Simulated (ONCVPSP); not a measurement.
**An ONCV potential for copper, from input to tests**

Task: generate the file, and judge it by its errors in other configurations, its logarithmic derivatives, its ghosts and its cutoff.

The numbers are computed with ONCVPSP 4.0.1.1 (patched build) (PBE, scalar-relativistic, spin-unpolarised reference atom).

## 1. Settings

The settings as typed:

* element: copper (Cu, Z = 29)
* type: optimised norm-conserving Vanderbilt (ONCV)
* frozen core: [Ne]
* valence charge: 19
* reference configuration: 3s2 3p6 3d10 4s1
* partial waves: 3s+4s: rc 1.00 bohr, ncon 3, nbas 6, qcut 13.1 1/bohr, 2 projectors; 3p: rc 1.00 bohr, ncon 3, nbas 6, qcut 11.2 1/bohr, 2 projectors, debl 1 Ha; 3d: rc 1.50 bohr, ncon 4, nbas 8, qcut 8.3 1/bohr, 2 projectors, debl 3.4 Ha; f scattering state at 0.05 Ha: rc 1.00 bohr, ncon 3, nbas 7, qcut 10.8 1/bohr, local
* local potential: the f channel
* core correction: Teter function, fcfact 5.5, rcfact 1.3

The outer shells as boxes (Hund's rule for the drawing; the calculation is spin-unpolarised):

```
[Ne] core
3s [↑↓]
3p [↑↓][↑↓][↑↓]
3d [↑↓][↑↓][↑↓][↑↓][↑↓]
4s [↑ ]
```

The nodes and maxima of the atom's own shells, from an earlier all-electron run, set the scale for the radii.

All-electron outer shells of the reference configuration (PBE, scalar-relativistic, ld1.x):

```csv
shell,level (eV),outermost node (bohr),outermost maximum (bohr)
2p,-916.98,–,0.16
3s,-114.70,0.29,0.61
3p,-72.14,0.26,0.62
3d,-5.04,–,0.60
4s,-4.61,0.89,2.27
4p,-0.70,0.97,3.65
```

## 2. The generation run

File Cu.dat:

```
# ATOM AND REFERENCE CONFIGURATION
# atsym  z   nc   nv     iexc    psfile
  Cu 29.00    3    4        4      upf
#
#   n    l    f
    1    0    2.00
    2    0    2.00
    2    1    6.00
    3    0    2.00
    3    1    6.00
    3    2   10.00
    4    0    1.00
#
# PSEUDOPOTENTIAL AND OPTIMIZATION
# lmax
    3
#
#   l,   rc,      ep,       ncon, nbas, qcut
    0    1.00    0.00    3    6   13.10
    1    1.00    0.00    3    6   11.20
    2    1.50    0.00    4    8    8.30
    3    1.00    0.05    3    7   10.80
#
# LOCAL POTENTIAL
# lloc, lpopt,  rc(5),   dvloc0
    3    5    1.00    0.00
#
# VANDERBILT-KLEINMAN-BYLANDER PROJECTORs
# l, nproj, debl
    0    2    0.90
    1    2    1.00
    2    2    3.40
    3    0    1.20
#
# MODEL CORE CHARGE
# icmod, fcfact, rcfact
    3    5.50    1.30
#
# LOG DERIVATIVE ANALYSIS
# epsh1, epsh2, depsh
   -6.00    5.00    0.04
#
# OUTPUT GRID
# rlmax, drl
    6.00    0.01
#
# TEST CONFIGURATIONS
# ncnf
    4
# nvcnf
#   n    l    f
    4
    3    0    2.00
    3    1    6.00
    3    2   10.00
    4    0    0.00
#
    4
    3    0    2.00
    3    1    6.00
    3    2    9.00
    4    0    0.00
#
    4
    3    0    2.00
    3    1    6.00
    3    2    8.00
    4    0    0.00
#
    4
    3    0    2.00
    3    1    6.00
    3    2   10.00
    4    0    0.50
#
```

Launch:

```bash
oncvpsp.x < Cu.dat > Cu.out
```

What the program wrote to Cu.out (without the consistency checks and plot data):

```text
ONCVPSP  (Optimized Norm-Conservinng Vanderbilt PSeudopotential)
scalar-relativistic version 4.0.1.1, modified

#   n    l    f        energy (Ha)
    1    0    2.00    -3.2527452E+02
    2    0    2.00    -3.9045224E+01
    2    1    6.00    -3.3698282E+01
    3    0    2.00    -4.2152924E+00
    3    1    6.00    -2.6512387E+00
    3    2   10.00    -1.8516466E-01
    4    0    1.00    -1.6941097E-01

Reference configufation results
  iterations    31
  all-electron total energy (Ha)   -1.65484922D+03

Begin loop to  construct optimized pseudo wave functions
and semi-local pseudopoentials for all angular momenta

Calculating optimized projector #   1

 for l=   0

    Fraction of norm inside rc  0.863836
    Optimizing pswf for qcut=  13.11 a_B^-1,  ecut=  85.99 Ha
    Residual kinetic energy error=  2.67D-06 Ha

    Energy error per electron        Cutoff
         Ha          eV             Ha
         0.01000     0.27211       48.20
         0.00100     0.02721       61.08
         0.00010     0.00272       71.26
         0.00001     0.00027       79.97

Calculating optimized projector #   2

 for l=   0

    Fraction of norm inside rc  0.022430
    Optimizing pswf for qcut=  13.11 a_B^-1,  ecut=  85.99 Ha
    Residual kinetic energy error=  1.92D-07 Ha

    Energy error per electron        Cutoff
         Ha          eV             Ha
         0.01000     0.27211       29.54
         0.00100     0.02721       48.15
         0.00010     0.00272       61.67
         0.00001     0.00027       72.15

WARNING wellstate: negative energy specified for n= 4 l=  1
WARNING scattering state with energy  0.25000000
WARNING will be used for the first projector

   Wellstate for l =  1  n =  4
     eigenvalue =   0.2500
     asymptotic potential =   0.7500
     half-point radius =  3.5201

Calculating optimized projector #   1

 for l=   1

    Fraction of norm inside rc  0.815816
    Optimizing pswf for qcut=  11.19 a_B^-1,  ecut=  62.64 Ha
    Residual kinetic energy error=  2.43D-06 Ha

    Energy error per electron        Cutoff
         Ha          eV             Ha
         0.01000     0.27211       35.80
         0.00100     0.02721       45.12
         0.00010     0.00272       52.60
         0.00001     0.00027       58.76

Calculating optimized projector #   2

 for l=   1

    Fraction of norm inside rc  0.033569
    Optimizing pswf for qcut=  11.19 a_B^-1,  ecut=  62.64 Ha
    Residual kinetic energy error=  3.92D-07 Ha

    Energy error per electron        Cutoff
         Ha          eV             Ha
         0.01000     0.27211       25.52
         0.00100     0.02721       36.02
         0.00010     0.00272       45.51
         0.00001     0.00027       52.87

   Wellstate for l =  2  n =  5
     eigenvalue =   3.2148
     asymptotic potential =   3.7148
     half-point radius =  2.8094

Calculating optimized projector #   1

 for l=   2

    Fraction of norm inside rc  0.816690
    Optimizing pswf for qcut=   8.29 a_B^-1,  ecut=  34.33 Ha
    Residual kinetic energy error=  1.82D-03 Ha

    Energy error per electron        Cutoff
         Ha          eV             Ha
         0.01000     0.27211       30.06
         0.00100     0.02721       44.69
         0.00010     0.00272      103.77
         0.00001     0.00027      169.21

Calculating optimized projector #   2

 for l=   2

    Fraction of norm inside rc  0.166045
    Optimizing pswf for qcut=   8.29 a_B^-1,  ecut=  34.33 Ha
    Residual kinetic energy error=  1.12D-02 Ha

    Energy error per electron        Cutoff
         Ha          eV             Ha
         0.01000     0.27211       34.92
         0.00100     0.02721      109.24
         0.00010     0.00272      136.49
         0.00001     0.00027      170.21

   Wellstate for l =  3  n =  4
     eigenvalue =   0.0500
     asymptotic potential =   0.5500
     half-point radius = 52.0888

Calculating optimized projector #   1

 for l=   3

    Fraction of norm inside rc  0.000000
    Optimizing pswf for qcut=  10.82 a_B^-1,  ecut=  58.51 Ha
    Residual kinetic energy error=  2.63D-08 Ha

    Energy error per electron        Cutoff
         Ha          eV             Ha
         0.01000     0.27211        0.01
         0.00100     0.02721        0.07
         0.00010     0.00272        0.19
         0.00001     0.00027        0.39

Construct Vanderbilt / Kleinmman-Bylander projectors

B matrix Hermiticity error, ll=   0
   1   2    4.3678E-04

  Orthonormal projector coefficients  1.7272E+01  2.5893E+00

B matrix Hermiticity error, ll=   1
   1   2    3.3910E-04

  Orthonormal projector coefficients  4.6317E+00  1.7055E+00

B matrix Hermiticity error, ll=   2
   1   2   -3.4303E-04

  Orthonormal projector coefficients -6.7664E+00 -3.8176E+00

Model core correction analysis
  based on d2Exc/dn_idn_j

d2excae - all-electron derivatives

   -4.338144D-02   -4.014180D-02   -2.757816D-02   -1.541291D-03
   -4.014198D-02   -3.848482D-02   -2.725529D-02   -1.864240D-03
   -2.757852D-02   -2.725551D-02   -2.460790D-02   -7.274296D-03
   -1.541147D-03   -1.863896D-03   -7.272240D-03   -3.482237D-02

d2excps - pseudofunction derivatives with no core correction

   -4.756507D-02   -4.475292D-02   -2.566669D-02   -1.911079D-03
   -4.475310D-02   -4.247071D-02   -2.568153D-02   -2.219809D-03
   -2.566694D-02   -2.568167D-02   -2.555959D-02   -7.017617D-03
   -1.910947D-03   -2.219503D-03   -7.015558D-03   -3.478301D-02

rms 2nd derivative error    2.368303E-03

rmatch, rhocmatch    0.3738   52.4124

Teter function model core charge with specified parameters

d2excps - pseudofunction derivatives with core correction

   -4.342865D-02   -4.121411D-02   -2.544163D-02   -1.688255D-03
   -4.121426D-02   -3.941349D-02   -2.544406D-02   -2.030931D-03
   -2.544186D-02   -2.544419D-02   -2.564366D-02   -6.999394D-03
   -1.688128D-03   -2.030606D-03   -6.997335D-03   -3.477137D-02

rms 2nd derivative error    1.123084E-03

Pseudoatom total energy -187.040252

Diagnostic tests using Vanderbilt-Kleinman-Bylander pseudopotentials
  1 or more projectors used as specified by nproj input data

   l    rcore       rmatch      e in        delta e   norm test  slope test

   0   1.0029254   1.0333764  -4.2152924   0.0000138   1.0002365   1.0002489
   0   1.0029254   1.0333764  -0.1694110   0.0000093   1.0001083   1.0000831

   1   1.0029254   1.0333764  -2.6512387   0.0000096   1.0002080   1.0002481
   1   1.0029254   1.0333764   0.2500000   0.0000411   1.0004499   1.0004499

   2   1.5063689   1.5521055  -0.1851647  -0.0000035   1.0001152   1.0001201
   2   1.5063689   1.5521055   3.2148353   0.0000705   1.0001575   1.0001575

   3   1.0029254   1.0333764   0.0500000  -0.0000829   0.9999980   0.9999980

 Testing for bound ghosts
   n   l    E NL Schr. Eq   E Basis Diag.   E Cutoff

   1   0       -4.215279       -4.215145    126.71
   2   0       -0.169402        0.271120    126.71

   2   1       -2.651229       -2.650851    154.11

   3   2       -0.185168       -0.182396    151.94

 Testing for highly-localized positive-energy ghosts
       l    <radius>/rc     E Basis Diag.   E Cutoff

Test configuration 0

   n   l     f        eae           eps        diff
   1   0  2.0000 -325.27451999
   2   0  2.0000  -39.04522397
   2   1  6.0000  -33.69828223
   3   0  2.0000   -4.21529237   -4.21527852    1.38D-05
   3   1  6.0000   -2.65123870   -2.65122905    9.64D-06
   3   2 10.0000   -0.18516466   -0.18516816   -3.49D-06
   4   0  1.0000   -0.16941097   -0.16940171    9.26D-06

    Total energies and differences
      AE_ref= -1.65484922D+03  AE_tst= -1.65484922D+03  dif=  0.00D+00
      PS_ref= -1.87040252D+02  PS_tst= -1.87040252D+02  dif= -4.06D-12
      PSP excitation error=  4.06D-12

Test configuration 1

   n   l     f        eae           eps        diff
   1   0  2.0000 -325.59186900
   2   0  2.0000  -39.35290449
   2   1  6.0000  -34.00678728
   3   0  2.0000   -4.53200588   -4.53177856    2.27D-04
   3   1  6.0000   -2.96913099   -2.96861916    5.12D-04
   3   2 10.0000   -0.50194273   -0.50273016   -7.87D-04

    Total energies and differences
      AE_ref= -1.65484922D+03  AE_tst= -1.65454971D+03  dif=  3.00D-01
      PS_ref= -1.87040252D+02  PS_tst= -1.86741102D+02  dif=  2.99D-01
      PSP excitation error=  3.63D-04

Test configuration 2

   n   l     f        eae           eps        diff
   1   0  2.0000 -326.21755518
   2   0  2.0000  -39.99094519
   2   1  6.0000  -34.64342349
   3   0  2.0000   -5.15541721   -5.15415975    1.26D-03
   3   1  6.0000   -3.58743895   -3.58645164    9.87D-04
   3   2  9.0000   -1.08881248   -1.08670753    2.10D-03

    Total energies and differences
      AE_ref= -1.65484922D+03  AE_tst= -1.65376575D+03  dif=  1.08D+00
      PS_ref= -1.87040252D+02  PS_tst= -1.85957113D+02  dif=  1.08D+00
      PSP excitation error=  3.29D-04

Test configuration 3

psatom: WARNING lschvkbb convergence error n,l,iter=   3   2   3
ea(ii),et,emin,emax -1.851682E-01 -2.036850E-01 -2.036850E-01 -2.036850E-01
run_config: WARNING for fully non-local PS atom, stg. 1
 WARNING no output for configuration 4

Test configuration 4

   n   l     f        eae           eps        diff
   1   0  2.0000 -325.42463590
   2   0  2.0000  -39.19106666
   2   1  6.0000  -33.84449351
   3   0  2.0000   -4.36527124   -4.36511575    1.55D-04
   3   1  6.0000   -2.80180085   -2.80152139    2.79D-04
   3   2 10.0000   -0.33555824   -0.33589034   -3.32D-04
   4   0  0.5000   -0.29759291   -0.29728927    3.04D-04

    Total energies and differences
      AE_ref= -1.65484922D+03  AE_tst= -1.65473295D+03  dif=  1.16D-01
      PS_ref= -1.87040252D+02  PS_tst= -1.86924099D+02  dif=  1.16D-01
      PSP excitation error=  1.22D-04
```

Wall time 4.1 s (1 thread of Neoverse-V1, shared host).

The projector energies used in the p channel were -2.651, 0.250 Ha; the program set a typed value aside.

Partial waves on a coarse radial grid (AE all-electron, PS pseudo):

```
r (bohr)   3d AE   3d PS
   0.075  0.0539  0.0038
   0.150  0.2349  0.0290
   0.225  0.4595  0.0923
   0.300  0.6598  0.2017
   0.375  0.8094  0.3536
   0.450  0.9063  0.5335
   0.525  0.9568  0.7189
   0.600  0.9720  0.8862
   0.675  0.9619  1.0151
   0.750  0.9355  1.0938
   0.825  0.8991  1.1184
   0.900  0.8572  1.0923
   0.975  0.8129  1.0253
   1.050  0.7680  0.9325
   1.125  0.7240  0.8313
   1.200  0.6815  0.7381
   1.275  0.6410  0.6631
   1.350  0.6027  0.6079
   1.425  0.5666  0.5669
   1.500  0.5328  0.5327
   1.575  0.5011  0.5010
   1.650  0.4715  0.4715
   1.725  0.4439  0.4439
   1.800  0.4181  0.4181
   1.875  0.3941  0.3940
   1.950  0.3716  0.3716
```

Densities times 4π (e/bohr³); a dash where the program caps the true core:

```
r (bohr)  pseudo valence  true core  model core
   0.075           7.825          –       267.2
   0.225           28.68          –       144.2
   0.375           51.82       51.5       38.54
   0.525            59.2      3.511       3.911
   0.675           49.15      0.225     0.04136
   0.825           32.09    0.01433    0.005741
   0.975           17.33    0.00092   3.471e-06
   1.125           8.237  6.046e-05   0.0001443
   1.275           3.955  4.083e-06   2.125e-05
   1.425            2.18  3.142e-07   2.312e-06
   1.575           1.331          0           0
   1.725          0.8588          0           0
   1.875          0.5808          0           0
```

## 3. Transferability, from the output's test configurations

1 test gave no usable energy difference (3s2 3p6 3d8 4s0).

The tests as a table, with energies relative to 3s2 3p6 3d10 4s1.

| valence configuration | charge | ΔE all-electron (eV) | error AE − PS (meV) |
| --- | --- | --- | --- |
| 3s2 3p6 3d10 4s0 | +1 | 8.150 | +9.9 |
| 3s2 3p6 3d9 4s0 | +2 | 29.483 | +9.0 |
| 3s2 3p6 3d10 4s0.5 | +0.5 | 3.164 | +3.3 |

## 4. Does it scatter like the atom?

Taken from the files of the generation run. The phase is arctan(r·R′/R) of the radial function R, unwrapped, with energies in Ha. A pole is an energy at which the radial function vanishes at the test radius. The pseudo phase is shifted by a multiple of π to meet the all-electron one at the reference energy. Levels narrower than the energy grid can be missing from the poles. The last column is the largest difference on the grid between −0.5 and +0.5 Ha.

| channel | radius (bohr) | reference (Ha) | poles AE | poles PS | window around the reference with phases within 0.05 rad (Ha) | largest difference near zero (rad) |
| --- | --- | --- | --- | --- | --- | --- |
| s | 1.01 | -0.17 | -2.20 | -2.20 | the whole range | 0.000 |
| p | 1.01 | -2.65 | -0.49 | -0.49 | the whole range | 0.000 |
| d | 1.52 | -0.19 | 0.28 | 0.28 | the whole range | 0.000 |
| f | 1.01 | 0.05 | none | none | the whole range | 0.000 |

Phases (rad) along the scan:

```
E (Ha)    d AE    d PS    f AE    f PS
 -5.96   1.343   1.343   1.284   1.284
 -5.40   1.329   1.329   1.273   1.273
 -4.84   1.313   1.312   1.261   1.262
 -4.28   1.293   1.292   1.248   1.249
 -3.72   1.267   1.267   1.234   1.234
 -3.16   1.234   1.233   1.218   1.218
 -2.60   1.186   1.185   1.199   1.199
 -2.04   1.111   1.110   1.178   1.178
 -1.48   0.970   0.969   1.153   1.153
 -0.92   0.570   0.569   1.125   1.125
 -0.36  -0.810  -0.810   1.091   1.091
  0.20  -1.526  -1.526   1.050   1.050
  0.76  -1.780  -1.781   1.000   1.000
  1.32  -1.992  -1.993   0.938   0.938
  1.88  -2.311  -2.311   0.859   0.859
  2.44  -2.950  -2.950   0.756   0.757
  3.00  -3.747  -3.747   0.620   0.623
  3.56  -4.173  -4.173   0.439   0.445
  4.12  -4.375  -4.375   0.205   0.217
  4.68  -4.488  -4.487  -0.073  -0.055
```

## 5. Plane-wave cutoff and ghosts

From the same output: the cutoffs (Ha) at which the residual kinetic energy of the hardest occupied pseudo-wave falls to 1 and 0.1 mHa per electron are 61 Ha and 104 Ha.

The program's own ghost test: no bound ghost flagged; no localised positive-energy state flagged.

Cutoff (Ha) at which the first wave of each channel reaches a given error (Ha per electron):

```
  error     s     p      d    f
1.0e-02  48.2  35.8   30.1  0.0
3.2e-03  55.1  40.7   33.1  0.0
1.0e-03  61.1  45.1   44.7  0.1
3.2e-04  66.5  49.1   91.9  0.1
1.0e-04  71.3  52.6  103.8  0.2
3.2e-05  75.5  55.9  117.2  0.3
1.0e-05  80.0  58.8  169.2  0.4
```

## 6. Outcome

| quantity | value |
| --- | --- |
| cutoffs for 1 and 0.1 mHa per electron, occupied waves | 61 Ha and 104 Ha |
| bound ghosts | none found |
| GHOST(+) flags | none at low energy |
| largest test error (AE − PS) | +9.9 meV, for 3s2 3p6 3d10 4s0 (1 test unsolved) |
| largest phase difference near zero energy, channels read | 0.000 rad |
| rms error of d²Exc/dn², without and with the model core | 2.37 and 1.12 mHa |
| projector energies reset by the program | p: -2.651, 0.250 Ha |

The worst unpolarised test, 3s2 3p6 3d10 4s0, is off by 9.9 meV on 8.2 eV; by total energies transferability rates as good where solved. Of the tests 1 gave no usable energy difference, which is a warning in itself. It counts as hard, with 61 Ha needed at the looser tolerance. At the looser tolerance the 3s wave is the slowest; 4s needs 48 Ha. It is free of bound ghosts as far as tested. Near zero energy the phases of the channels with partial waves agree within 0.001 rad.
